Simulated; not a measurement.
# La2Au: one candidate of a structure search, part 2 of 2

The task: take a trial cell of La2Au to zero force and stress.

DFT PBE, scalar-relativistic, plane waves, PAW.

**4. Another rough relaxation**

The end of the coarse run is made exact in the group found at a tolerance of 0.06 Å and reduced to its primitive cell.

Input file input.yaml:

```yaml
crystal:
  lattice:
    - [5.2666981599, 0.0, 0.0]
    - [-2.6333490799, 4.5610944005, 0.0]
    - [0.0, 0.0, 3.2847026095]
  atoms:
    - { symbol: La, position: [0.3333333333, 0.6666666667, 0.5] }
    - { symbol: La, position: [0.6666666667, 0.3333333333, 0.5] }
    - { symbol: Au, position: [0.0, 0.0, 0.0] }
basis:
  ecutwfc: 420
kpoints:
  mp_grid: { grid: [6, 6, 6] }
hamiltonian:
  xc: pbe
scf:
  occupations: { method: gaussian, width: 0.1 }
  lower_state_search: "off"
output:
  forces: true
  stress: true
  eigenvalues: true
relax:
  adjacent_minimum: "off"
  f_tol: 0.04
  max_steps: 70
  cell: { stress_tol: 0.4 }
```

The run is started by

```sh
$ dft run input.yaml --threads 1 --pin off --max-ram 2048MiB --backend cpu --events-out ev --progress --plain --runs-dir out
```

Output, shortened:

```text
[...]
relax step   4: F+E_penalty+E_count = -25650.16389610 eV  Δ(F+E_penalty+E_count) = -6.356e-5 eV  max|allowed force component| = 6.476e-17 eV/Å  Δτ_max = 0.0000 Å  P = -0.029 GPa  Ω = 79.409 Å³  stress off target by 4.00e-2 GPa  SCF on the basis re-selected at this cell (its energy is not [...]
SCF converged after 5 iterations
Free energy (F): -25650.163896 eV
[...]
E sigma→0 (E₀):  -25650.157423 eV
Entropy (-TS):   -0.012945 eV (-4.315 meV/atom)
Fermi energy:    14.852351 eV
[...]
--- Forces (eV/Å), atoms counted from 1 ---
  atom   1  La     0.00000000     0.00000000     0.00000000
  atom   2  La    -0.00000000    -0.00000000    -0.00000000
  atom   3  Au     0.00000000     0.00000000    -0.00000000
[...]
--- Stress (GPa, compression-positive) ---
       -0.024103       0.000000       0.000000
       -0.000000      -0.024103       0.000000
        0.000000       0.000000      -0.040001
  P = ⅓ Tr σ = -0.0294 GPa (-0.294 kbar)
--- Band table (eV; the first three rows and the last of 28) ---
  k-point 0: bands = ["-90.6447", "-42.0583", "-42.0583", "-41.9723", "-18.3279", "-17.5563", "-2.9069", "-2.9069", "-0.8422", "-0.8422", "-0.7722", "-0.1835", "9.3011", "10.3532", "10.9402", "10.9402", "11.3694", "11.3694", "13.8444", "14.6685", "14.6685", "15.5909", "16.1434", [...]
--- Relaxed structure (3 steps of the walk, 3 accepted, 1 SCFs on fresh bases) ---
  F+E_penalty+E_count = -25650.16389610 eV   max|allowed force component| = 6.476e-17 eV/Å   (the final SCF, on the basis selected at the relaxed cell)
  cell:  # Å, volume = 79.4087 Å³
    - [5.312643278377628, -2.91194715603882e-11, 0.0]
    - [-2.6563216391635964, 4.600884040334229, 0.0]
    - [0.0, 0.0, 3.2487475675469883]
  atoms:
    - { symbol: La, position: [0.3333333333333333, 0.6666666666666666, 0.5] }
    - { symbol: La, position: [0.6666666666666667, 0.3333333333333333, 0.5] }
    - { symbol: Au, position: [6.66290686175033e-36, 4.6916857502427246e-36, 0.0] }
```

Wall time 9.4 s (1 thread of Intel Xeon 6975P-C (Granite Rapids), shared host); peak memory 0.42 GiB.

**5. Final relaxation**

The end of the coarse run is made exact in the group found at a tolerance of 0.06 Å and reduced to its primitive cell.

Input file input.yaml:

```yaml
crystal:
  lattice:
    - [5.3126432784, 0.0, 0.0]
    - [-2.6563216392, 4.6008840403, 0.0]
    - [0.0, 0.0, 3.2487475675]
  atoms:
    - { symbol: La, position: [0.3333333333, 0.6666666667, 0.5] }
    - { symbol: La, position: [0.6666666667, 0.3333333333, 0.5] }
    - { symbol: Au, position: [0.0, 0.0, 0.0] }
basis:
  ecutwfc: 420
kpoints:
  mp_grid: { grid: [12, 12, 14] }
hamiltonian:
  xc: pbe
scf:
  occupations: { method: gaussian, width: 0.1 }
output:
  forces: true
  stress: true
  eigenvalues: true
  write_density: true
  write_potential: true
  elf: true
  volumetric_format: npy
relax:
  adjacent_minimum: "off"
  f_tol: 0.01
  max_steps: 80
  cell: { stress_tol: 0.05 }
```

The run is started by

```sh
$ dft run input.yaml --threads 1 --pin off --max-ram 2048MiB --backend cpu --events-out ev --progress --plain --runs-dir out
```

Output, shortened:

```text
Warning: RAYON_NUM_THREADS=1 ignored (pool sized by the plan → 1); use --threads N
[...]
Pseudopotentials: kind: paw
Pseudopotential: La, paw, valence charge 11, recommended cutoff 420 eV (normal), La.paw
Pseudopotential: Au, paw, valence charge 19, recommended cutoff 420 eV (normal), Au.paw
Functional definition: PBE
[...]
Crystal: 3 atoms, lattice volume = 79.409 Å³
Basis set: ecut = 420 eV, 1565 PW (Γ), exchange–correlation on 72×72×48 points (8 copies of the dense FFT grid, shifted against one another)
Bands: 25, of which v1, the nominal top of the filled ones, is band 21 counted from 1 (20 counted from 0)
Symmetry: 24 space group operations
Space group: P6/mmm (ITA 191), of the structure as read, at distance tolerance 4.3e-5 Å
k-points: 152 of 2016
[...]
SCF iter   1: F=—  HF=-25650.186562 eV  |F-HF|=—  |Δ(HF+E_count)|=         —  Δρ=5.35e-3  dr2=1.50e-2  ethr=1.77e-3  ⟨swp⟩=5.4  Hψ=18064  notcnv=0
[...]
  atom   2  La     0.00000000     0.00000000     0.00000000
  atom   3  Au    -0.00000000     0.00000000     0.00000000
[...]
--- Stress (GPa, compression-positive) ---
       -0.002136      -0.000000       0.000000
       -0.000000      -0.002136       0.000000
        0.000000       0.000000       0.002177
  P = ⅓ Tr σ = -0.0007 GPa (-0.007 kbar)
--- Band table (eV; the first three rows and the last of 152) ---
[... band rows left out ...]
[...]
--- Relaxed structure (3 steps of the walk, 3 accepted, 1 SCFs on fresh bases) ---
  F+E_penalty+E_count = -25650.18412920 eV   max|allowed force component| = 7.401e-17 eV/Å   (the final SCF, on the basis selected at the relaxed cell)
  cell:  # Å, volume = 79.0110 Å³
    - [5.302008873150743, 0.0, 0.0]
    - [-2.6510044365753713, 4.591674375239049, 0.0]
    - [0.0, 0.0, 3.2454571626421753]
  atoms:
    - { symbol: La, position: [0.33333333333333326, 0.6666666666666665, 0.49999999999999994] }
    - { symbol: La, position: [0.6666666666666666, 0.33333333333333326, 0.49999999999999994] }
    - { symbol: Au, position: [4.949853936151934e-35, 2.3255554168255545e-36, 0.0] }
```

Wall time 42 s (1 thread of Intel Xeon 6975P-C (Granite Rapids), shared host); peak memory 0.58 GiB.

Relaxation path:

| step | E - E(step 1) (eV/cell) | largest force component (eV/Å) | pressure (GPa) | volume (Å³) |
| --- | --- | --- | --- | --- |
| 1 | 0.0000 | 0.0000 | -0.30 | 79.41 |
| 2 | -0.0004 | 0.0000 | 0.15 | 78.82 |
| 3 | -0.0004 | 0.0000 | 0.00 | 79.01 |
| 4 | -0.0004 | 0.0000 | 0.00 | 79.01 |

Step 1 is the start. Step 4 repeats the geometry before it on a plane-wave basis chosen anew for that cell, so its energy need not be comparable with the rows above.

|  | before | after | change |
| --- | --- | --- | --- |
| a (Å) | 5.313 | 5.302 | -0.2 % |
| b (Å) | 5.313 | 5.302 | -0.2 % |
| c (Å) | 3.249 | 3.245 | -0.1 % |
| volume (Å³/atom) | 26.47 | 26.34 | -0.5 % |
| shortest distance (Å) | 3.067 | 3.061 | -0.2 % |
| space group (0.01 Å) | P6/mmm | P6/mmm | same |

Forces and stress were held to the start's 24 operations: a distortion of lower symmetry was not tested.

Density in a lattice plane of the grid's cell (edges 5.30 and 5.30 Å, at 0.500 of the third edge), which holds La.

Values in e/Å³, 12 rows by 12 columns:
```
0.15 0.13 0.11 0.13 0.26 0.48 0.47 0.25 0.12 0.11 0.13 0.15
0.12 0.11 0.15 0.44 1.12 1.46 1.10 0.41 0.13 0.11 0.12 0.13
0.10 0.13 0.44 1.34 1.59 1.61 1.34 0.42 0.12 0.10 0.11 0.11
0.11 0.26 1.12 1.59 1.38 1.59 1.12 0.26 0.11 0.12 0.13 0.12
0.17 0.48 1.46 1.61 1.59 1.46 0.51 0.18 0.26 0.42 0.41 0.25
0.21 0.47 1.10 1.34 1.12 0.51 0.24 0.51 1.12 1.34 1.10 0.47
0.17 0.25 0.41 0.42 0.26 0.18 0.51 1.46 1.59 1.61 1.46 0.48
0.11 0.12 0.13 0.12 0.11 0.26 1.12 1.59 1.38 1.59 1.12 0.26
0.10 0.11 0.11 0.10 0.12 0.42 1.34 1.61 1.59 1.34 0.44 0.13
0.12 0.13 0.12 0.11 0.13 0.41 1.10 1.46 1.12 0.44 0.15 0.11
0.15 0.15 0.13 0.11 0.12 0.25 0.47 0.48 0.26 0.13 0.11 0.13
0.18 0.15 0.12 0.10 0.11 0.17 0.21 0.17 0.11 0.10 0.12 0.15
```
Columns run along the first of these edges and rows up along the second, over one cell in 12 and 12 even steps from the bottom left corner. Atoms in the plane (fractional): La at (0.33, 0.67), La at (0.67, 0.33).

ELF in the same plane.

Ten even steps from ' ' (0.02) to '@' (0.85):
```
::::::::::........::::----::........::::::::::::
::::::::......::==**##%%##++--......::::::::::::
::::::......--##@@@@@@@@@@%%++::....::::::::::::
::::....::++##@@@@%%@@@@@@%%++::....::::::::::::
......::++%%@@##++==++%%@@%%++::......::::::::::
......++%%@@##::    --%%@@%%==..................
  ..--##@@%%==    ..**@@@@**::..  ..............
  ..++@@@@%%==::--##@@@@##--......----====--::..
  ::**@@@@@@####%%@@@@##--....--**##%%%%##**==..
..::**%%@@@@@@@@@@%%**::..::**%%@@@@@@@@@@%%**::
  ..==**##%%%%##**--....--##@@@@%%####@@@@@@**::
  ..::--====----......--##@@@@##--::==%%@@@@++..
  ..............  ..::**@@@@**..    ==%%@@##--..
....................==%%@@%%--    ::##@@%%++....
..::::::::::......::++%%@@%%++==++##@@%%++::....
::::::::::::::....::++%%@@@@@@%%@@@@##++::....::
::::::::::::::....::++%%@@@@@@@@@@##--......::::
::::::::::::::......--++##%%##**==::......::::::
::::::::::::::........::----::::........::::::::
....::::::::....      ......      ....::::::::..
```
Columns run along the first of these edges and rows up along the second, over one cell in 24 and 20 even steps from the bottom left corner. Atoms in the plane (fractional): La at (0.33, 0.67), La at (0.67, 0.33).

Both are smooth fields of the valence electrons: close to the nuclei they are not physical.

**6. Outcome**

What follows sums up all 2 parts. Changes of volume or cell count from the first structure of part 1.

```
                              quantity                                                                       value
symmetry at the end (tolerance 0.05 Å)                                                space group P6/mmm (No. 191)
                     conventional cell  a = 5.302 Å, b = 5.302 Å, c = 3.245 Å, α = 90.00°, β = 90.00°, γ = 120.00°
                                volume                                                               26.34 Å³/atom
              energy over the elements                                                               -0.22 eV/atom
                       gap on the mesh                                                                none (metal)
```

In words: The space group P6/mmm (No. 191) is kept, and the volume per atom grows by 11.4 % from the first guess. A negative formation energy is needed for stability but isn't enough; other structures and compounds were not set against it here. No finished test with a distortion of lower symmetry is shown, so the end may be a saddle point. Spin-orbit coupling is left out for Au, La.
